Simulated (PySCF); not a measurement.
# C4H7B: core binding energies at several levels of theory

Aim: compute the core binding energies of C4H7B (`B/C=C/C=C`) at several levels, and see how far they spread and what each costs.

Programs: PySCF 2.14.0, with density-fitted response routines of our own. Each step states its level of theory. These are calculated values for one molecule in the gas phase, unless marked as measured. Atoms are numbered from 0 throughout.

## 1. The starting structure

12 atoms, charge 0, multiplicity 1; geometry from: GFN2-xTB. The atoms were then displaced at random by about 0.01 Å, so the start is not that level's minimum.

Bonds of the start (Å): B0–C1 1.56, C1–C2 1.36, C2–C3 1.39, C3–C4 1.35, B0–H5 1.16, B0–H6 1.16, C1–H7 1.08, C2–H8 1.11, C3–H9 1.08, C4–H10 1.08, C4–H11 1.10.

## 2. Relaxing the molecule at PBE0-D3(BJ)/def2-SVP

Job settings and geometry (Å):

```
{"job": {"xc": "PBE0", "basis": "def2-SVP", "d3": "d3bj", "grid": 1, "shake": 0.01, "kind": "geom"}, "charge": 0, "multiplicity": 1}
B      2.543210    -0.040880    -0.365460
C      1.025000    -0.004070    -0.728790
C      0.019390    -0.004530     0.180110
C     -1.332530     0.013570    -0.131180
C     -2.329890     0.002530     0.783710
H      3.329020    -0.011900    -1.216230
H      2.861720    -0.028220     0.753630
H      0.736130     0.019380    -1.772960
H      0.286210    -0.010150     1.262360
H     -1.626120     0.021220    -1.169530
H     -3.380100     0.016380     0.541000
H     -2.092340    -0.001600     1.854320
```

Launch:

```bash
$ OMP_NUM_THREADS=1 python probes_run.py task.json out
```

The driver reads the jobs from task.json and runs them one after another.

Log:

```text
step   0  E = -181.06148926  max force = 0.057030
step   1  E = -181.06758563  max force = 0.013793
step   2  E = -181.06818681  max force = 0.004493
step   3  E = -181.06814834  max force = 0.006325
step   4  E = -181.06842874  max force = 0.001002
step   5  E = -181.06843004  max force = 0.001037
step   6  E = -181.06844390  max force = 0.000411
optimisation converged
```

Wall time 21 s (1 thread of Arm Neoverse V2, shared host); peak memory 0.42 GiB.

The steps of the relaxation: (the energy doesn't fall at every step)

```csv
step,energy from step 0 (eV),largest force component (eV/Å)
0,0.0000,2.9326
1,-0.1659,0.7093
2,-0.1822,0.2310
3,-0.1812,0.3252
4,-0.1888,0.0515
5,-0.1889,0.0533
6,-0.1892,0.0211
```

Close pairs (by a distance rule), those that changed most:

```csv
bond,before (Å),after (Å),change (Å)
C2–C3,1.387,1.449,+0.061
B0–H5,1.159,1.210,+0.052
B0–H6,1.164,1.212,+0.049
B0–C1,1.562,1.533,-0.029
C3–H9,1.079,1.096,+0.017
C2–H8,1.115,1.098,-0.017
C4–H10,1.078,1.093,+0.015
C1–H7,1.084,1.098,+0.014
```

The final coordinates are the input of the step that follows.

```csv
at the end point,value
"rotational constants (GHz, main isotopes)","28.382, 2.299, 2.127"
dipole moment (D),2.36
```

## 3. Core-electron binding energies: SCAN, X2C

Job settings and geometry (Å):

```
{"job": {"kind": "xps"}, "charge": 0, "multiplicity": 1}
B      2.425793     0.123734    -0.453260
C      0.950404     0.010936    -0.853783
C     -0.030108    -0.066426     0.083904
C     -1.448906    -0.159820    -0.192591
C     -2.384396    -0.222336     0.768165
H      3.308726     0.213639    -1.275889
H      2.716209     0.120965     0.723774
H      0.636843    -0.002644    -1.906072
H      0.257582    -0.057743     1.143677
H     -1.748737    -0.177932    -1.246809
H     -3.448702    -0.291672     0.530939
H     -2.108303    -0.206395     1.827244
```

Level: delta-SCF UKS SCAN, pcX-2 on the ionised atom, pcseg-1 elsewhere, spin-free X2C.

Log:

```text
ground state, core basis on atom 0 (B), 136 functions
  cycle   1  E = -181.31400928  |g| = 3.99e-01
  cycle   2  E = -181.27438485  |g| = 5.20e-01
  cycle   3  E = -181.35075835  |g| = 2.03e-01
  cycle   4  E = -181.36443365  |g| = 3.08e-02
  cycle   5  E = -181.36471652  |g| = 1.22e-02
  cycle   6  E = -181.36475836  |g| = 5.09e-03
  cycle   7  E = -181.36476356  |g| = 2.98e-03
  cycle   8  E = -181.36476624  |g| = 4.49e-04
  E(ground) = -181.37340940 Eh
hole in B 1s of atom 0
  cycle   1  E = -173.76980543  |g| = 1.15e+00
  cycle   2  E = -172.02477951  |g| = 1.88e+00
  cycle   3  E = -173.83987991  |g| = 6.78e-01
  cycle   4  E = -174.08340952  |g| = 3.99e-01
  cycle   5  E = -174.18934667  |g| = 1.56e-01
  cycle   6  E = -174.19807169  |g| = 1.13e-01
  cycle   7  E = -174.20686216  |g| = 2.80e-02
  cycle   8  E = -174.20781813  |g| = 2.52e-02
  cycle   9  E = -174.20868093  |g| = 1.25e-02
  cycle  10  E = -174.20903993  |g| = 7.21e-03
  cycle  11  E = -174.20912266  |g| = 5.03e-03
  cycle  12  E = -174.20914952  |g| = 3.27e-03
  cycle  13  E = -174.20918405  |g| = 2.24e-03
  cycle  14  E = -174.20920344  |g| = 8.72e-04
  cycle  15  E = -174.20920632  |g| = 3.91e-04
  E(ion) = -174.21700133 Eh   <S^2> = 1.1401   hole on atom = 1.000   binding energy = 194.736 eV
ground state, core basis on atom 1 (C), 136 functions
  cycle   1  E = -181.37343992  |g| = 5.90e-02
  cycle   2  E = -181.37279913  |g| = 5.01e-02
  cycle   3  E = -181.37279475  |g| = 4.94e-02
  cycle   4  E = -181.37356761  |g| = 6.51e-03
  cycle   5  E = -181.37357999  |g| = 1.23e-03
  cycle   6  E = -181.37358024  |g| = 3.48e-04
  E(ground) = -181.38156540 Eh
hole in C 1s of atom 1
  cycle   1  E = -170.13818922  |g| = 1.51e+00
  cycle   2  E = -168.98819081  |g| = 2.01e+00
  cycle   3  E = -170.53746584  |g| = 5.72e-01
  cycle   4  E = -170.60634758  |g| = 4.19e-01
  cycle   5  E = -170.71936831  |g| = 1.30e-01
  cycle   6  E = -170.72787725  |g| = 5.05e-02
  cycle   7  E = -170.72926116  |g| = 1.10e-02
  cycle   8  E = -170.72934264  |g| = 3.88e-03
  cycle   9  E = -170.72935716  |g| = 2.39e-03
  cycle  10  E = -170.72936342  |g| = 1.38e-03
  cycle  11  E = -170.72936753  |g| = 9.49e-04
  cycle  12  E = -170.72937026  |g| = 3.35e-04
  E(ion) = -170.73560030 Eh   <S^2> = 0.7838   hole on atom = 1.000   binding energy = 289.691 eV
ground state, core basis on atom 2 (C), 136 functions
  cycle   1  E = -181.37392147  |g| = 6.11e-02
  cycle   2  E = -181.37322904  |g| = 5.52e-02
  cycle   3  E = -181.37340704  |g| = 4.67e-02
  cycle   4  E = -181.37407561  |g| = 9.78e-03
  cycle   5  E = -181.37410903  |g| = 1.69e-03
  cycle   6  E = -181.37410995  |g| = 4.61e-04
  E(ground) = -181.38204919 Eh
hole in C 1s of atom 2
  cycle   1  E = -170.09347789  |g| = 1.51e+00
  cycle   2  E = -168.24032803  |g| = 2.23e+00
  cycle   3  E = -170.41368836  |g| = 6.28e-01
  cycle   4  E = -170.62255315  |g| = 2.95e-01
  cycle   5  E = -170.60873887  |g| = 3.25e-01
  cycle   6  E = -170.66738739  |g| = 1.30e-01
  cycle   7  E = -170.67877518  |g| = 3.94e-02
  cycle   8  E = -170.67984130  |g| = 1.21e-02
  cycle   9  E = -170.68015405  |g| = 9.87e-03
  cycle  10  E = -170.68043451  |g| = 8.96e-03
  cycle  11  E = -170.68071587  |g| = 8.34e-03
  cycle  12  E = -170.68128644  |g| = 6.21e-03
  cycle  13  E = -170.68151590  |g| = 3.32e-03
  cycle  14  E = -170.68153489  |g| = 1.74e-03
  cycle  15  E = -170.68151520  |g| = 2.90e-03
  cycle  16  E = -170.68153979  |g| = 4.72e-04
  cycle  17  E = -170.68153953  |g| = 9.15e-04
  cycle  18  E = -170.68153984  |g| = 3.78e-04
  E(ion) = -170.68756235 Eh   <S^2> = 0.9723   hole on atom = 1.000   binding energy = 291.012 eV
ground state, core basis on atom 3 (C), 136 functions
  cycle   1  E = -181.37449462  |g| = 6.04e-02
  cycle   2  E = -181.37402066  |g| = 4.73e-02
  cycle   3  E = -181.37398796  |g| = 4.54e-02
  cycle   4  E = -181.37461257  |g| = 1.23e-02
  cycle   5  E = -181.37466160  |g| = 8.18e-04
  cycle   6  E = -181.37466156  |g| = 4.03e-04
  E(ground) = -181.38261284 Eh
hole in C 1s of atom 3
  cycle   1  E = -170.10262344  |g| = 1.51e+00
  cycle   2  E = -167.33446705  |g| = 2.32e+00
  cycle   3  E = -169.81326552  |g| = 1.03e+00
  cycle   4  E = -170.64281537  |g| = 2.61e-01
  cycle   5  E = -170.65398833  |g| = 2.24e-01
  cycle   6  E = -170.67859194  |g| = 6.32e-02
  cycle   7  E = -170.68110116  |g| = 1.43e-02
  cycle   8  E = -170.68131293  |g| = 1.12e-02
  cycle   9  E = -170.68149912  |g| = 7.72e-03
  cycle  10  E = -170.68167324  |g| = 7.42e-03
  cycle  11  E = -170.68182987  |g| = 6.88e-03
  cycle  12  E = -170.68223076  |g| = 5.24e-03
  cycle  13  E = -170.68237286  |g| = 2.82e-03
  cycle  14  E = -170.68238517  |g| = 1.74e-03
  cycle  15  E = -170.68239298  |g| = 1.23e-03
  cycle  16  E = -170.68239488  |g| = 3.38e-04
  E(ion) = -170.68859881 Eh   <S^2> = 0.9205   hole on atom = 1.000   binding energy = 290.999 eV
ground state, core basis on atom 4 (C), 136 functions
  cycle   1  E = -181.37360099  |g| = 6.15e-02
  cycle   2  E = -181.37278449  |g| = 6.14e-02
  cycle   3  E = -181.37328606  |g| = 4.21e-02
  cycle   4  E = -181.37377931  |g| = 1.17e-02
  cycle   5  E = -181.37382279  |g| = 2.22e-03
  cycle   6  E = -181.37382425  |g| = 5.75e-04
  cycle   7  E = -181.37382489  |g| = 1.36e-04
  E(ground) = -181.38171256 Eh
hole in C 1s of atom 4
  cycle   1  E = -170.10310633  |g| = 1.50e+00
  cycle   2  E = -168.04799235  |g| = 2.11e+00
  cycle   3  E = -170.12665137  |g| = 8.45e-01
  cycle   4  E = -170.59661211  |g| = 4.32e-01
  cycle   5  E = -170.67549556  |g| = 2.17e-01
  cycle   6  E = -170.69762691  |g| = 7.65e-02
  cycle   7  E = -170.70061861  |g| = 2.96e-02
  cycle   8  E = -170.70119343  |g| = 6.30e-03
  cycle   9  E = -170.70125343  |g| = 3.66e-03
  cycle  10  E = -170.70128593  |g| = 2.99e-03
  cycle  11  E = -170.70130959  |g| = 2.23e-03
  cycle  12  E = -170.70133864  |g| = 1.54e-03
  cycle  13  E = -170.70135265  |g| = 7.19e-04
  cycle  14  E = -170.70135524  |g| = 3.98e-04
  E(ion) = -170.70820690 Eh   <S^2> = 0.8132   hole on atom = 1.000   binding energy = 290.441 eV
```

It took 28 s on 1 thread of Arm Neoverse V2, shared host; peak memory 0.45 GiB.

The holes in one table. −ε is the ground-state orbital energy:

```csv
hole,stands for,environment,ΔSCF (eV),−ε (eV),⟨S²⟩
B1s on B0,B0,"boron bonded to C, 2 H",194.74 (doubtful),179.7,1.140
C1s on C1,C1,alkene CH,289.69,273.4,0.784
C1s on C2,C2,alkene CH,291.01 (doubtful),274.6,0.972
C1s on C3,C3,alkene CH,291.00 (doubtful),274.4,0.921
C1s on C4,C4,terminal =CH2 carbon,290.44,274.3,0.813
```

Doubtful: the ion did not converge, its hole moved, or its ⟨S²⟩ is well above 0.75.

## 4. Core-electron binding energies: B3LYP, X2C

Settings changed since step 3:

```diff
@@ -1,2 +1,2 @@
-{"job": {"kind": "xps"}, "charge": 0, "multiplicity": 1}
+{"job": {"kind": "xps", "xc": "B3LYP"}, "charge": 0, "multiplicity": 1}
 B      2.425793     0.123734    -0.453260
```

Level: delta-SCF UKS B3LYP, pcX-2 on the ionised atom, pcseg-1 elsewhere, spin-free X2C.

Log:

```text
ground state, core basis on atom 0 (B), 136 functions
  cycle   1  E = -181.45428151  |g| = 3.25e-01
  cycle   2  E = -181.43742208  |g| = 4.05e-01
  cycle   3  E = -181.48377194  |g| = 1.20e-01
  cycle   4  E = -181.48777223  |g| = 2.56e-02
  cycle   5  E = -181.48795343  |g| = 8.11e-03
  cycle   6  E = -181.48797358  |g| = 2.44e-03
  cycle   7  E = -181.48797482  |g| = 9.74e-04
  cycle   8  E = -181.48797526  |g| = 8.66e-05
  E(ground) = -181.48776876 Eh
hole in B 1s of atom 0
  cycle   1  E = -173.87675786  |g| = 1.16e+00
  cycle   2  E = -172.31745259  |g| = 1.81e+00
  cycle   3  E = -174.04285242  |g| = 5.95e-01
  cycle   4  E = -174.24759450  |g| = 3.10e-01
  cycle   5  E = -174.30730736  |g| = 1.07e-01
  cycle   6  E = -174.31182263  |g| = 5.95e-02
  cycle   7  E = -174.31410317  |g| = 1.60e-02
  cycle   8  E = -174.31439518  |g| = 8.05e-03
  cycle   9  E = -174.31460132  |g| = 5.54e-03
  cycle  10  E = -174.31494811  |g| = 5.06e-03
  cycle  11  E = -174.31500171  |g| = 3.23e-03
  cycle  12  E = -174.31500802  |g| = 8.18e-04
  cycle  13  E = -174.31500939  |g| = 3.50e-04
  E(ion) = -174.31482414 Eh   <S^2> = 0.9263   hole on atom = 1.000   binding energy = 195.186 eV
ground state, core basis on atom 1 (C), 136 functions
  cycle   1  E = -181.49477388  |g| = 4.27e-02
  cycle   2  E = -181.49465460  |g| = 2.52e-02
  cycle   3  E = -181.49463245  |g| = 2.66e-02
  cycle   4  E = -181.49483538  |g| = 3.53e-03
  cycle   5  E = -181.49483970  |g| = 3.77e-04
  E(ground) = -181.49492351 Eh
hole in C 1s of atom 1
  cycle   1  E = -170.26320334  |g| = 1.52e+00
  cycle   2  E = -169.34306932  |g| = 1.94e+00
  cycle   3  E = -170.73284084  |g| = 4.49e-01
  cycle   4  E = -170.78335765  |g| = 3.14e-01
  cycle   5  E = -170.84206610  |g| = 7.99e-02
  cycle   6  E = -170.84493080  |g| = 2.55e-02
  cycle   7  E = -170.84528923  |g| = 4.84e-03
  cycle   8  E = -170.84530720  |g| = 2.26e-03
  cycle   9  E = -170.84531175  |g| = 1.06e-03
  cycle  10  E = -170.84531486  |g| = 4.95e-04
  E(ion) = -170.84539110 Eh   <S^2> = 0.7671   hole on atom = 1.000   binding energy = 289.789 eV
ground state, core basis on atom 2 (C), 136 functions
  cycle   1  E = -181.49550963  |g| = 4.43e-02
  cycle   2  E = -181.49531364  |g| = 3.27e-02
  cycle   3  E = -181.49541291  |g| = 2.57e-02
  cycle   4  E = -181.49559230  |g| = 2.88e-03
  cycle   5  E = -181.49559447  |g| = 6.03e-04
  cycle   6  E = -181.49559488  |g| = 1.75e-04
  E(ground) = -181.49551688 Eh
hole in C 1s of atom 2
  cycle   1  E = -170.22066503  |g| = 1.52e+00
  cycle   2  E = -169.42530642  |g| = 1.93e+00
  cycle   3  E = -170.71213794  |g| = 4.18e-01
  cycle   4  E = -170.75513502  |g| = 2.69e-01
  cycle   5  E = -170.79256860  |g| = 7.11e-02
  cycle   6  E = -170.79518263  |g| = 3.06e-02
  cycle   7  E = -170.79574780  |g| = 8.38e-03
  cycle   8  E = -170.79583037  |g| = 3.85e-03
  cycle   9  E = -170.79589620  |g| = 2.47e-03
  cycle  10  E = -170.79595930  |g| = 1.34e-03
  cycle  11  E = -170.79596991  |g| = 5.34e-04
  cycle  12  E = -170.79597203  |g| = 2.03e-04
  E(ion) = -170.79596297 Eh   <S^2> = 0.7993   hole on atom = 1.000   binding energy = 291.150 eV
ground state, core basis on atom 3 (C), 136 functions
  cycle   1  E = -181.49598835  |g| = 4.33e-02
  cycle   2  E = -181.49594451  |g| = 2.07e-02
  cycle   3  E = -181.49596478  |g| = 1.83e-02
  cycle   4  E = -181.49604304  |g| = 4.04e-03
  cycle   5  E = -181.49604642  |g| = 3.03e-04
  E(ground) = -181.49589764 Eh
hole in C 1s of atom 3
  cycle   1  E = -170.22936746  |g| = 1.52e+00
  cycle   2  E = -167.67618292  |g| = 2.25e+00
  cycle   3  E = -170.15577341  |g| = 8.98e-01
  cycle   4  E = -170.75881353  |g| = 2.75e-01
  cycle   5  E = -170.78178290  |g| = 1.75e-01
  cycle   6  E = -170.79622755  |g| = 4.45e-02
  cycle   7  E = -170.79733760  |g| = 9.31e-03
  cycle   8  E = -170.79741279  |g| = 3.76e-03
  cycle   9  E = -170.79744677  |g| = 2.72e-03
  cycle  10  E = -170.79746708  |g| = 1.77e-03
  cycle  11  E = -170.79748453  |g| = 1.28e-03
  cycle  12  E = -170.79749028  |g| = 3.41e-04
  E(ion) = -170.79743003 Eh   <S^2> = 0.7825   hole on atom = 1.000   binding energy = 291.120 eV
ground state, core basis on atom 4 (C), 136 functions
  cycle   1  E = -181.49524419  |g| = 4.42e-02
  cycle   2  E = -181.49502223  |g| = 3.38e-02
  cycle   3  E = -181.49513581  |g| = 2.63e-02
  cycle   4  E = -181.49532567  |g| = 2.43e-03
  cycle   5  E = -181.49532863  |g| = 4.97e-04
  E(ground) = -181.49539992 Eh
hole in C 1s of atom 4
  cycle   1  E = -170.22916106  |g| = 1.51e+00
  cycle   2  E = -169.29930715  |g| = 1.93e+00
  cycle   3  E = -170.68736665  |g| = 4.76e-01
  cycle   4  E = -170.74193039  |g| = 3.44e-01
  cycle   5  E = -170.81215175  |g| = 9.51e-02
  cycle   6  E = -170.81643008  |g| = 3.15e-02
  cycle   7  E = -170.81699223  |g| = 5.24e-03
  cycle   8  E = -170.81701836  |g| = 2.99e-03
  cycle   9  E = -170.81703095  |g| = 1.53e-03
  cycle  10  E = -170.81704060  |g| = 6.00e-04
  cycle  11  E = -170.81704145  |g| = 2.25e-04
  E(ion) = -170.81710794 Eh   <S^2> = 0.7756   hole on atom = 1.000   binding energy = 290.571 eV
```

Wall time 28 s (1 thread of Arm Neoverse V2, shared host); peak memory 0.52 GiB.

Binding energies by hole, beside the orbital energy of the ground state; the difference holds orbital relaxation and, for a density functional, its self-interaction error:

```csv
hole,stands for,environment,ΔSCF (eV),−ε (eV),⟨S²⟩
B1s on B0,B0,"boron bonded to C, 2 H",195.19 (doubtful),183.4,0.926
C1s on C1,C1,alkene CH,289.79,276.7,0.767
C1s on C2,C2,alkene CH,291.15,277.9,0.799
C1s on C3,C3,alkene CH,291.12,277.7,0.782
C1s on C4,C4,terminal =CH2 carbon,290.57,277.7,0.776
```

Doubtful: the ion did not converge, its hole moved, or its ⟨S²⟩ is well above 0.75.

## 5. Core-electron binding energies: PBE0, X2C

Settings changed since step 4:

```diff
@@ -1,2 +1,2 @@
-{"job": {"kind": "xps", "xc": "B3LYP"}, "charge": 0, "multiplicity": 1}
+{"job": {"kind": "xps", "xc": "PBE0"}, "charge": 0, "multiplicity": 1}
 B      2.425793     0.123734    -0.453260
```

Level: delta-SCF UKS PBE0, pcX-2 on the ionised atom, pcseg-1 elsewhere, spin-free X2C.

Log:

```text
ground state, core basis on atom 0 (B), 136 functions
  cycle   1  E = -181.20715042  |g| = 2.88e-01
  cycle   2  E = -181.19750346  |g| = 3.47e-01
  cycle   3  E = -181.23158074  |g| = 9.71e-02
  cycle   4  E = -181.23415737  |g| = 2.21e-02
  cycle   5  E = -181.23429511  |g| = 5.80e-03
  cycle   6  E = -181.23430517  |g| = 1.82e-03
  cycle   7  E = -181.23430607  |g| = 7.54e-04
  cycle   8  E = -181.23430588  |g| = 8.31e-05
  E(ground) = -181.23414469 Eh
hole in B 1s of atom 0
  cycle   1  E = -173.64738423  |g| = 1.16e+00
  cycle   2  E = -172.24607509  |g| = 1.72e+00
  cycle   3  E = -173.82287204  |g| = 5.82e-01
  cycle   4  E = -174.03799318  |g| = 2.62e-01
  cycle   5  E = -174.07808153  |g| = 1.01e-01
  cycle   6  E = -174.08306685  |g| = 4.47e-02
  cycle   7  E = -174.08467888  |g| = 1.80e-02
  cycle   8  E = -174.08524377  |g| = 1.14e-02
  cycle   9  E = -174.08574308  |g| = 8.83e-03
  cycle  10  E = -174.08651096  |g| = 8.40e-03
  cycle  11  E = -174.08655388  |g| = 4.18e-03
  cycle  12  E = -174.08656131  |g| = 1.25e-03
  cycle  13  E = -174.08656985  |g| = 6.31e-04
  cycle  14  E = -174.08657163  |g| = 3.16e-04
  E(ion) = -174.08643260 Eh   <S^2> = 1.0537   hole on atom = 1.000   binding energy = 194.499 eV
ground state, core basis on atom 1 (C), 136 functions
  cycle   1  E = -181.24209575  |g| = 5.81e-02
  cycle   2  E = -181.24204789  |g| = 1.83e-02
  cycle   3  E = -181.24195706  |g| = 2.54e-02
  cycle   4  E = -181.24213896  |g| = 2.88e-03
  cycle   5  E = -181.24214174  |g| = 1.88e-04
  E(ground) = -181.24224531 Eh
hole in C 1s of atom 1
  cycle   1  E = -170.02977059  |g| = 1.52e+00
  cycle   2  E = -169.28856288  |g| = 1.82e+00
  cycle   3  E = -170.51245551  |g| = 4.23e-01
  cycle   4  E = -170.56845301  |g| = 2.63e-01
  cycle   5  E = -170.60902887  |g| = 7.00e-02
  cycle   6  E = -170.61124448  |g| = 2.03e-02
  cycle   7  E = -170.61148592  |g| = 4.23e-03
  cycle   8  E = -170.61150854  |g| = 2.24e-03
  cycle   9  E = -170.61151736  |g| = 1.42e-03
  cycle  10  E = -170.61152340  |g| = 5.60e-04
  cycle  11  E = -170.61152424  |g| = 2.87e-04
  E(ion) = -170.61161507 Eh   <S^2> = 0.7749   hole on atom = 1.000   binding energy = 289.274 eV
ground state, core basis on atom 2 (C), 136 functions
  cycle   1  E = -181.24290881  |g| = 6.05e-02
  cycle   2  E = -181.24271418  |g| = 3.35e-02
  cycle   3  E = -181.24269956  |g| = 3.38e-02
  cycle   4  E = -181.24300893  |g| = 1.78e-03
  cycle   5  E = -181.24300951  |g| = 4.86e-04
  E(ground) = -181.24298624 Eh
hole in C 1s of atom 2
  cycle   1  E = -169.98742638  |g| = 1.52e+00
  cycle   2  E = -169.34163722  |g| = 1.81e+00
  cycle   3  E = -170.48584889  |g| = 3.99e-01
  cycle   4  E = -170.53260462  |g| = 2.31e-01
  cycle   5  E = -170.56006426  |g| = 5.76e-02
  cycle   6  E = -170.56181979  |g| = 2.41e-02
  cycle   7  E = -170.56222410  |g| = 8.16e-03
  cycle   8  E = -170.56236005  |g| = 5.15e-03
  cycle   9  E = -170.56253013  |g| = 3.64e-03
  cycle  10  E = -170.56270625  |g| = 2.11e-03
  cycle  11  E = -170.56273268  |g| = 8.59e-04
  cycle  12  E = -170.56273732  |g| = 4.25e-04
  E(ion) = -170.56278028 Eh   <S^2> = 0.8453   hole on atom = 1.000   binding energy = 290.623 eV
ground state, core basis on atom 3 (C), 136 functions
  cycle   1  E = -181.24345602  |g| = 5.97e-02
  cycle   2  E = -181.24343508  |g| = 1.96e-02
  cycle   3  E = -181.24344292  |g| = 1.86e-02
  cycle   4  E = -181.24352396  |g| = 2.67e-03
  cycle   5  E = -181.24352472  |g| = 2.67e-04
  E(ground) = -181.24343029 Eh
hole in C 1s of atom 3
  cycle   1  E = -169.99733820  |g| = 1.52e+00
  cycle   2  E = -167.62950674  |g| = 2.14e+00
  cycle   3  E = -169.95327751  |g| = 8.81e-01
  cycle   4  E = -170.53607776  |g| = 2.38e-01
  cycle   5  E = -170.55356935  |g| = 1.46e-01
  cycle   6  E = -170.56372282  |g| = 3.95e-02
  cycle   7  E = -170.56459580  |g| = 9.40e-03
  cycle   8  E = -170.56470021  |g| = 4.99e-03
  cycle   9  E = -170.56477697  |g| = 3.82e-03
  cycle  10  E = -170.56484067  |g| = 2.35e-03
  cycle  11  E = -170.56488806  |g| = 1.57e-03
  cycle  12  E = -170.56489943  |g| = 5.53e-04
  cycle  13  E = -170.56490192  |g| = 2.81e-04
  E(ion) = -170.56489004 Eh   <S^2> = 0.8078   hole on atom = 1.000   binding energy = 290.578 eV
ground state, core basis on atom 4 (C), 136 functions
  cycle   1  E = -181.24216444  |g| = 6.02e-02
  cycle   2  E = -181.24196299  |g| = 3.38e-02
  cycle   3  E = -181.24196918  |g| = 3.32e-02
  cycle   4  E = -181.24226317  |g| = 1.99e-03
  cycle   5  E = -181.24226413  |g| = 3.60e-04
  E(ground) = -181.24236363 Eh
hole in C 1s of atom 4
  cycle   1  E = -169.99662996  |g| = 1.51e+00
  cycle   2  E = -169.24437025  |g| = 1.81e+00
  cycle   3  E = -170.46697433  |g| = 4.53e-01
  cycle   4  E = -170.52954868  |g| = 2.95e-01
  cycle   5  E = -170.58037481  |g| = 8.45e-02
  cycle   6  E = -170.58377363  |g| = 2.48e-02
  cycle   7  E = -170.58415379  |g| = 5.01e-03
  cycle   8  E = -170.58419837  |g| = 3.08e-03
  cycle   9  E = -170.58422449  |g| = 2.32e-03
  cycle  10  E = -170.58424653  |g| = 8.49e-04
  cycle  11  E = -170.58425030  |g| = 3.89e-04
  E(ion) = -170.58433901 Eh   <S^2> = 0.7888   hole on atom = 1.000   binding energy = 290.020 eV
```

It took 27 s on 1 thread of Arm Neoverse V2, shared host; peak memory 0.51 GiB.

The holes in one table. −ε is the ground-state orbital energy:

```csv
hole,stands for,environment,ΔSCF (eV),−ε (eV),⟨S²⟩
B1s on B0,B0,"boron bonded to C, 2 H",194.50 (doubtful),184.4,1.054
C1s on C1,C1,alkene CH,289.27,278.1,0.775
C1s on C2,C2,alkene CH,290.62,279.3,0.845
C1s on C3,C3,alkene CH,290.58,279.0,0.808
C1s on C4,C4,terminal =CH2 carbon,290.02,279.0,0.789
```

Doubtful: the ion did not converge, its hole moved, or its ⟨S²⟩ is well above 0.75.

(Part 1 of 3 ends here.)
